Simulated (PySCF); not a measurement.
# C6H11N: runs on many settings, part 2 of 2

PySCF 2.14.0. Atoms count from 0. Earlier steps stand in the parts before.

## 4. NMR shieldings: PBE0/6-31G

Job settings and geometry (Å):

```
{"job": {"kind": "nmr", "xc": "PBE0", "basis": "6-31G", "pop": false, "grid": 4}, "charge": 0, "multiplicity": 1}
C      2.237610    -0.193034    -0.828460
C      1.450301     0.850954    -0.624129
C      0.640372     1.119540     0.581065
N      0.607465     0.250883     1.741125
C     -0.573012     0.312539     0.914400
C     -1.010716    -0.854335     0.062232
C     -1.969423    -0.409778    -1.037730
H      2.381894    -0.969695    -0.093625
H      2.790996    -0.311484    -1.743850
H      1.360383     1.614036    -1.387285
H      0.594467     2.173439     0.842402
H      1.137543    -0.606475     1.617678
H     -1.395463     0.848136     1.380858
H     -1.503031    -1.591680     0.702646
H     -0.136498    -1.328657    -0.390079
H     -2.297746    -1.266400    -1.621477
H     -2.845357     0.072513    -0.609362
H     -1.478544     0.295814    -1.704306
```

With the program's defaults for keys left out, this is: GIAO PBE0/6-31G NMR shielding, non-relativistic, gas phase.

Log:

```text
coarse grid: 14400 points
cycle   1  E = -289.5192971943  dE =  9.854e-01  |g| = 4.027e-01  |ddm| = 3.847e+00
cycle   2  E = -289.5230057794  dE = -3.709e-03  |g| = 4.058e-01  |ddm| = 9.985e-01
cycle   3  E = -289.5648734107  dE = -4.187e-02  |g| = 5.132e-02  |ddm| = 4.278e-01
cycle   4  E = -289.5652645614  dE = -3.912e-04  |g| = 3.209e-02  |ddm| = 8.392e-02
cycle   5  E = -289.5655246750  dE = -2.601e-04  |g| = 4.991e-03  |ddm| = 3.825e-02
cycle   6  E = -289.5655304274  dE = -5.752e-06  |g| = 1.895e-03  |ddm| = 6.348e-03
final grid: 372312 points
cycle   7  E = -289.5054854815  dE = -3.243e-05  |g| = 8.824e-03  |ddm| = 2.799e-02
cycle   8  E = -289.5054799346  dE =  5.547e-06  |g| = 1.000e-02  |ddm| = 2.061e-02
cycle   9  E = -289.5055059514  dE = -2.602e-05  |g| = 1.631e-03  |ddm| = 1.162e-02
cycle  10  E = -289.5055066642  dE = -7.127e-07  |g| = 1.523e-04  |ddm| = 1.581e-03
cycle  11  E = -289.5055066682  dE = -4.025e-09  |g| = 1.052e-04  |ddm| = 3.027e-04
cycle  12  E = -289.5055066708  dE = -2.600e-09  |g| = 2.189e-05  |ddm| = 1.341e-04
cycle  13  E = -289.5055066709  dE = -1.148e-10  |g| = 6.011e-06  |ddm| = 3.817e-05
converged SCF energy = -289.5055066709

GIAO shielding tensors (ppm)
atom      isotropic    diamagn.    paramagn.     s11        s22        s33       span
  0 C       92.226     258.057    -165.831    -11.182     97.183    190.677    201.859
  1 C       70.694     252.783    -182.089    -37.347     71.322    178.106    215.453
  2 C      167.086     249.439     -82.353    133.915    159.051    208.294     74.379
  3 N      234.870     331.129     -96.258    165.676    259.760    279.174    113.499
  4 C      161.502     244.517     -83.015    126.599    161.872    196.035     69.436
  5 C      177.989     244.315     -66.326    163.229    176.500    194.239     31.010
  6 C      187.661     245.875     -58.214    178.404    182.327    202.252     23.848
  7 H       28.100      32.974      -4.874     24.471     26.381     33.449      8.978
  8 H       27.533      29.601      -2.069     24.762     26.896     30.940      6.177
  9 H       26.365      29.763      -3.398     24.776     26.267     28.050      3.275
 10 H       30.349      30.319       0.031     23.356     27.695     39.997     16.641
 11 H       32.726      35.033      -2.307     27.347     29.228     41.604     14.257
 12 H       30.749      31.123      -0.374     23.977     28.942     39.328     15.351
 13 H       31.234      31.211       0.023     26.025     30.059     37.618     11.593
 14 H       32.126      31.467       0.659     27.208     32.441     36.729      9.521
 15 H       32.101      29.780       2.321     27.432     28.944     39.926     12.494
 16 H       32.033      30.060       1.973     27.665     29.880     38.554     10.889
 17 H       32.202      29.769       2.434     26.835     32.412     37.361     10.526
```

Wall time 28 s (1 thread of Intel Xeon at 2.70GHz, shared host).

Shifts follow as δ = σ(reference) − σ, with reference shieldings (ppm) from runs at the same level and on the same kind of geometry: 1H TMS 33.07, 13C TMS 201.7, 15N NH3 263.3. The references are single molecules in the gas phase, so shifts against H2O, NH3, PH3, H3PO4 or CFCl3 are not on the usual liquid scales and can be off by tens of ppm. Atoms listed in one row are averaged.

```csv
atoms,environment,σ (ppm),δ (ppm)
C1,alkene CH,70.7,131.0
C0,terminal =CH2 carbon,92.2,109.5
C4,aziridine ring carbon,161.5,40.2
C2,aziridine ring carbon,167.1,34.6
C5,sp3 CH2,178.0,23.7
C6,methyl carbon,187.7,14.1
H9,hydrogen on an alkene CH,26.36,6.71
H8,hydrogen on a terminal =CH2 carbon,27.53,5.54
H7,hydrogen on a terminal =CH2 carbon,28.10,4.97
H10,hydrogen on an aziridine ring carbon,30.35,2.72
H12,hydrogen on an aziridine ring carbon,30.75,2.32
H13,hydrogen on an sp3 CH2,31.23,1.84
"H15, H16, H17",hydrogen on a methyl carbon,32.11,0.96
H14,hydrogen on an sp3 CH2,32.13,0.94
H11,hydrogen on an amine nitrogen,32.73,0.34
N3,amine nitrogen,234.9,28.4
```

Ring of atoms C2, N3, C4: NICS(0) -42.0, NICS(1) -6.3, NICS(1)zz -18.7 ppm (means of both faces; NICS(1) differs between them: -7.7 and -4.9).

In rings of three or four atoms NICS is ruled by the nearby σ bonds, so it says little on aromaticity.

## 5. Spin-spin couplings: PBE0/IGLO-II

The job, as its differences from that of step 4:

```diff
@@ -1,2 +1,2 @@
-{"job": {"kind": "nmr", "xc": "PBE0", "basis": "6-31G", "pop": false, "grid": 4}, "charge": 0, "multiplicity": 1}
+{"job": {"kind": "j", "xc": "PBE0", "basis": "IGLO-II", "scf": {"aux": "def2-universal-jfit", "max_cycle": 64}}, "charge": 0, "multiplicity": 1}
 C      2.237610    -0.193034    -0.828460
```

With the program's defaults for keys left out, this is: PBE0/IGLO-II indirect spin-spin coupling, non-relativistic, gas phase.

Log:

```text
final grid: 137336 points
cycle   1  E = -289.6193934951  dE =  8.909e-01  |g| = 4.332e-01  |ddm| = 3.151e+00
cycle   2  E = -289.6205189025  dE = -1.125e-03  |g| = 4.392e-01  |ddm| = 7.544e-01
cycle   3  E = -289.6665435237  dE = -4.602e-02  |g| = 5.539e-02  |ddm| = 3.531e-01
cycle   4  E = -289.6668740280  dE = -3.305e-04  |g| = 3.592e-02  |ddm| = 6.075e-02
cycle   5  E = -289.6671610136  dE = -2.870e-04  |g| = 8.072e-03  |ddm| = 3.064e-02
cycle   6  E = -289.6671748386  dE = -1.383e-05  |g| = 2.334e-03  |ddm| = 7.859e-03
cycle   7  E = -289.6671760365  dE = -1.198e-06  |g| = 6.613e-04  |ddm| = 2.019e-03
cycle   8  E = -289.6671761395  dE = -1.030e-07  |g| = 1.481e-04  |ddm| = 7.202e-04
cycle   9  E = -289.6671761445  dE = -5.001e-09  |g| = 4.125e-05  |ddm| = 1.528e-04
cycle  10  E = -289.6671761449  dE = -4.062e-10  |g| = 8.115e-06  |ddm| = 4.522e-05
converged SCF energy = -289.6671761449

Indirect spin-spin couplings (Hz)
  i      j    bonds     total        FC       PSO       DSO        SD
  0 C    1 C    1     75.899    84.806    -9.073     0.165         -
  0 C    2 C    2     -2.506    -2.156    -0.328    -0.021         -
  0 C    3 N    3      0.387     0.158     0.123     0.003     0.104
  0 C    4 C    3      2.060     2.021     0.067    -0.027         -
  0 C    7 H    1    141.174   140.189     0.260     0.724         -
  0 C    8 H    1    149.231   148.360     0.233     0.638         -
  0 C    9 H    2     -1.558     0.126    -1.185    -0.499         -
  0 C   10 H    3      5.713     5.824     0.350    -0.461         -
  0 C   11 H    4     -0.740    -0.658    -0.409     0.327         -
  0 C   12 H    4      1.456     1.489     0.359    -0.393         -
  0 C   13 H    5      0.247     0.262     0.163    -0.178         -
  0 C   14 H    5      0.771     0.691    -0.379     0.459         -
  1 C    2 C    1     52.281    53.949    -1.946     0.278         -
  1 C    3 N    2      0.893     0.815     0.143     0.010    -0.076
  1 C    4 C    2     -2.277    -2.165    -0.124     0.012         -
  1 C    5 C    3      1.292     1.390    -0.136     0.038         -
  1 C    7 H    2     -3.552    -1.683    -1.419    -0.449         -
  1 C    8 H    2     -1.667     0.096    -1.277    -0.487         -
  1 C    9 H    1    143.174   142.323    -0.063     0.914         -
  1 C   10 H    2      0.494     0.782    -0.177    -0.112         -
  1 C   11 H    3      6.152     6.439    -0.362     0.075         -
  1 C   12 H    3      0.687     0.739     0.323    -0.375         -
  1 C   13 H    4     -0.278    -0.251     0.248    -0.275         -
  2 C    3 N    1      9.924     9.576     0.385    -0.091     0.055
  2 C    4 C    1     18.695    19.132    -0.707     0.270         -
  2 C    5 C    2     -0.838    -0.809    -0.037     0.008         -
  2 C    6 C    3      0.417     0.435    -0.013    -0.005         -
  2 C    7 H    3      7.460     7.548    -0.118     0.029         -
  2 C    8 H    3     12.086    12.219     0.285    -0.418         -
  2 C    9 H    2      5.630     5.924    -0.243    -0.050         -
  2 C   10 H    1    158.824   157.658    -0.026     1.193         -
  2 C   11 H    2     -3.257    -3.491     0.557    -0.323         -
  2 C   12 H    2     -1.824    -1.887     0.229    -0.166         -
  2 C   13 H    3      7.284     7.365     0.321    -0.402         -
  2 C   14 H    3      2.452     2.406    -0.087     0.133         -
  2 C   15 H    4     -0.222    -0.199     0.235    -0.258         -
  3 N    4 C    1      9.586     8.922     0.660    -0.090     0.095
  3 N    5 C    2      1.601     1.373     0.226     0.008    -0.005
  3 N    6 C    3      0.138     0.046     0.072     0.031    -0.011
  3 N    7 H    4     -0.287    -0.248     0.033    -0.087     0.014
  3 N    8 H    4     -0.244    -0.264    -0.109     0.139    -0.010
  3 N    9 H    3     -0.706    -0.788    -0.098     0.199    -0.019
  3 N   10 H    2     -7.122    -7.001    -0.311     0.087     0.104
  3 N   11 H    1    -56.615   -53.923    -2.069    -0.396    -0.227
  3 N   12 H    2     -7.057    -6.965    -0.254     0.088     0.074
  3 N   13 H    3     -0.247    -0.231    -0.046     0.046    -0.016
  3 N   14 H    3     -0.565    -0.590    -0.029    -0.004     0.059
  3 N   17 H    4      0.153     0.092    -0.071     0.107     0.024
  4 C    5 C    1     41.530    42.276    -1.019     0.273         -
  4 C    6 C    2     -0.247    -0.100    -0.189     0.043         -
  4 C    7 H    4     -1.702    -1.701     0.025    -0.027         -
  4 C    8 H    4     -1.860    -1.835     0.277    -0.302         -
  4 C    9 H    3      0.957     1.008     0.167    -0.218         -
  4 C   10 H    2     -3.377    -3.461     0.252    -0.169         -
  4 C   11 H    2     -3.002    -3.035     0.359    -0.326         -
  4 C   12 H    1    158.335   157.315    -0.194     1.214         -
  4 C   13 H    2     -4.545    -4.437    -0.154     0.046         -
  4 C   14 H    2     -6.985    -7.026    -0.015     0.055         -
  4 C   15 H    3     13.005    13.042     0.305    -0.342         -
  4 C   16 H    3      3.543     3.555    -0.180     0.168         -
  4 C   17 H    3      2.380     2.388    -0.162     0.153         -
  5 C    6 C    1     30.582    30.588    -0.194     0.188         -
  5 C    7 H    5      0.228     0.230    -0.129     0.127         -
  5 C    9 H    4     -0.198    -0.151     0.077    -0.124         -
  5 C   10 H    3      0.591     0.641     0.346    -0.397         -
  5 C   11 H    3      5.868     5.852    -0.142     0.158         -
  5 C   12 H    2      3.953     4.039     0.033    -0.119         -
  5 C   13 H    1    119.062   117.444     0.685     0.933         -
  5 C   14 H    1    118.805   117.300     0.481     1.024         -
  5 C   15 H    2     -3.727    -3.742     0.167    -0.153         -
  5 C   16 H    2     -4.823    -4.862     0.184    -0.145         -
  5 C   17 H    2     -4.832    -4.872     0.154    -0.113         -
  6 C   10 H    4      0.342     0.362     0.157    -0.177         -
  6 C   11 H    4     -0.738    -0.681     0.194    -0.250         -
  6 C   12 H    3      1.621     1.612    -0.020     0.030         -
  6 C   13 H    2     -4.358    -4.353     0.182    -0.187         -
  6 C   14 H    2     -4.762    -4.770     0.135    -0.128         -
  6 C   15 H    1    116.763   115.133     0.987     0.643         -
  6 C   16 H    1    116.139   114.493     0.972     0.675         -
  6 C   17 H    1    117.589   115.986     0.902     0.701         -
  7 H    8 H    2     -4.446    -4.517     3.301    -3.230         -
  7 H    9 H    3     15.714    16.336     2.555    -3.177         -
  7 H   10 H    4     -2.105    -1.911     1.409    -1.604         -
  7 H   11 H    5      0.170    -0.211    -3.292     3.673         -
  7 H   13 H    6     -0.187    -0.141     0.152    -0.198         -
  7 H   14 H    6      0.191     0.007    -1.939     2.123         -
  8 H    9 H    3     11.026    11.499     0.102    -0.574         -
  8 H   10 H    4     -1.612    -1.445     1.493    -1.659         -
  8 H   12 H    5      0.217     0.350     1.349    -1.482         -
  8 H   13 H    6     -0.225    -0.128     0.908    -1.006         -
  9 H   10 H    3      4.378     4.445    -0.118     0.051         -
  9 H   11 H    4     -0.880    -0.642     1.587    -1.824         -
  9 H   12 H    4     -0.222    -0.102     1.037    -1.157         -
 10 H   11 H    3      7.903     8.007     3.196    -3.300         -
 10 H   12 H    3      4.887     4.947    -0.222     0.161         -
 10 H   14 H    4     -0.427    -0.289     1.561    -1.698         -
 11 H   12 H    3      7.628     7.774     3.121    -3.267         -
 11 H   13 H    4     -0.395    -0.338    -0.317     0.260         -
 11 H   14 H    4     -0.338    -0.444    -1.859     1.966         -
 11 H   15 H    5     -0.207    -0.122     0.795    -0.880         -
 12 H   13 H    3      2.405     2.521     0.261    -0.376         -
 12 H   14 H    3      9.043     9.223     2.474    -2.654         -
 12 H   15 H    4     -0.480    -0.375     1.341    -1.447         -
 12 H   16 H    4     -0.158    -0.238    -1.311     1.390         -
 12 H   17 H    4     -0.292    -0.185     0.292    -0.399         -
 13 H   14 H    2    -13.180   -13.204     1.876    -1.852         -
 13 H   15 H    3      3.570     3.693     0.286    -0.410         -
 13 H   16 H    3      3.317     3.439     0.377    -0.499         -
 13 H   17 H    3     12.888    13.058     2.588    -2.757         -
 14 H   15 H    3      3.169     3.293     0.166    -0.290         -
 14 H   16 H    3     12.708    12.876     2.514    -2.682         -
 14 H   17 H    3      3.869     3.978     0.029    -0.138         -
 15 H   16 H    2    -13.701   -13.650     2.587    -2.638         -
 15 H   17 H    2    -13.652   -13.596     2.507    -2.563         -
 16 H   17 H    2    -13.033   -12.993     2.429    -2.469         -
```

Wall time 52 s (1 thread of Intel Xeon at 2.70GHz, shared host); peak memory 0.91 GiB.

A normal end doesn't make this result sound: the fitting basis def2-universal-jfit is not made for Coulomb and exchange fitting here. Its HOMO lies at -6.63 eV, against -6.28 eV in step 4 (PBE0/6-31G), a different level, so the two don't compare directly.

## 6. Excited states and response: TPSS/6-31G

The job, as its differences from that of step 5:

```diff
@@ -1,2 +1,2 @@
-{"job": {"kind": "j", "xc": "PBE0", "basis": "IGLO-II", "scf": {"aux": "def2-universal-jfit", "max_cycle": 64}}, "charge": 0, "multiplicity": 1}
+{"job": {"kind": "uv", "xc": "TPSS", "basis": "6-31G", "nstates": 3, "ntriplets": 0, "tda": true, "scf": {"max_cycle": 77}}, "charge": -1, "multiplicity": 1}
 C      2.237610    -0.193034    -0.828460
```

Level: TPSS/6-31G.

Log:

```text
RuntimeError: Electron number 55 and spin 0 are not consistent
Note mol.spin = 2S = Nalpha - Nbeta, not 2S+1
```

Hardware: 1 thread of Intel Xeon at 2.70GHz, shared host.

Diagnosis: Charge and multiplicity don't fit the number of electrons: an even count needs an odd multiplicity, and the reverse. The remedy is to mend the charge or the multiplicity.

## 7. What came out

The summary covers parts 1 to 2.

| quantity | value |
| --- | --- |
| lowest singlet (PBE0/6-311G**) | 5.84 eV (212 nm), f = 0.174 |
| lowest triplet | 4.23 eV |
| 13C shifts against TMS (PBE0/6-31G) | 131.0, 109.5, 40.2, 34.6, 23.7, 14.1 ppm |
| 1H shifts against TMS (PBE0/6-31G, means over atoms taken as alike) | 6.71, 5.54, 4.97, 2.72, 2.32, 1.84, 0.96, 0.94, 0.34 ppm |
| 15N shifts against NH3 (PBE0/6-31G) | 28.4 ppm |
| property runs in this session | 5, of which 1 failed and 2 gave unsound results |

In words: Single values in the summary come from the first run of each kind that ended normally (PBE0/6-311G**; PBE0/6-31G), which need not be the best level. The lowest singlet, at 5.84 eV, is HOMO→LUMO 0.95 and is bright. The lowest triplet lies 1.60 eV below the lowest singlet (triplets in Tamm-Dancoff, singlets in full TDDFT). At PBE0/6-31G: The widest tensor belongs to C1: span 215 ppm, with a paramagnetic part of -182 ppm.
